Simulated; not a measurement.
Working through vertical energies of changing the electron count of CH₅ClGeSi, SMILES Cl[CH]1[SiH2][GeH2]1

Program: the Python package of the program (0.2.0).

The cells in order, each with its output:

```python
from dataclasses import dataclass

import dft as az
```

```python
@dataclass(frozen=True)
class Options:
    basis: str = "def2-TZVP"
    functional: str = "cam_b3lyp"
```

```python
settings = Options()
```

```python
def energy_of(molecule, charge=0, unpaired=0):
    calc = (
        molecule.calculation()
        .basis(gaussian=settings.basis)
        .functional(settings.functional)
    )
    if charge:
        calc = calc.charge(charge)
    if unpaired:
        calc = calc.spin("collinear", total=unpaired)
    report = calc.run(threads=1, pin="off").report
    if report["published_state_doubts"]:
        print("  doubts:", report["published_state_doubts"])
    return report["free_energy_ev"]
```

```python
GEOMETRY = """
Cl   -2.10010    0.42180    0.80810
C    -0.79560    0.37240   -0.35040
Si    0.74450    0.95520    0.36780
Ge    0.26680   -1.26600   -0.17840
H    -0.97870    0.68980   -1.41190
H     1.75530    1.52220   -0.56800
H     0.80010    1.16600    1.84110
H     0.73390   -1.77270   -1.55500
H    -0.33770   -2.13510    1.02970
"""
```

```python
system = az.Crystal.molecule()
for line in GEOMETRY.strip().splitlines():
    symbol, *xyz = line.split()
    system = system.atom(symbol, [float(v) for v in xyz])
```

```python
parent = energy_of(system, 0, 0)
cation = energy_of(system, 1, 1)
print(f"E(N)   = {parent:.5f} eV")
print(f"E(N-1) = {cation:.5f} eV  (1 unpaired)")
print(f"vertical ionisation energy {cation - parent:.3f} eV")
```

    E(N)   = -78039.09544 eV
    E(N-1) = -78030.92432 eV  (1 unpaired)
    vertical ionisation energy 8.171 eV

At this unrelaxed geometry removing an electron costs 8.17 eV.

Total energies depend on the basis set; only differences at equal settings carry meaning. The geometry is a force-field or estimated start, not a minimum of this method, and the basis set is short of its limit. All parts are taken at fixed geometry, without zero-point energy. At an unrelaxed start these energies can be a whole eV from those at the minimum, and a small affinity can change sign. Finished in 30 s on 1 thread of Arm Neoverse V2, with other jobs on the host, peak memory 0.84 GiB.
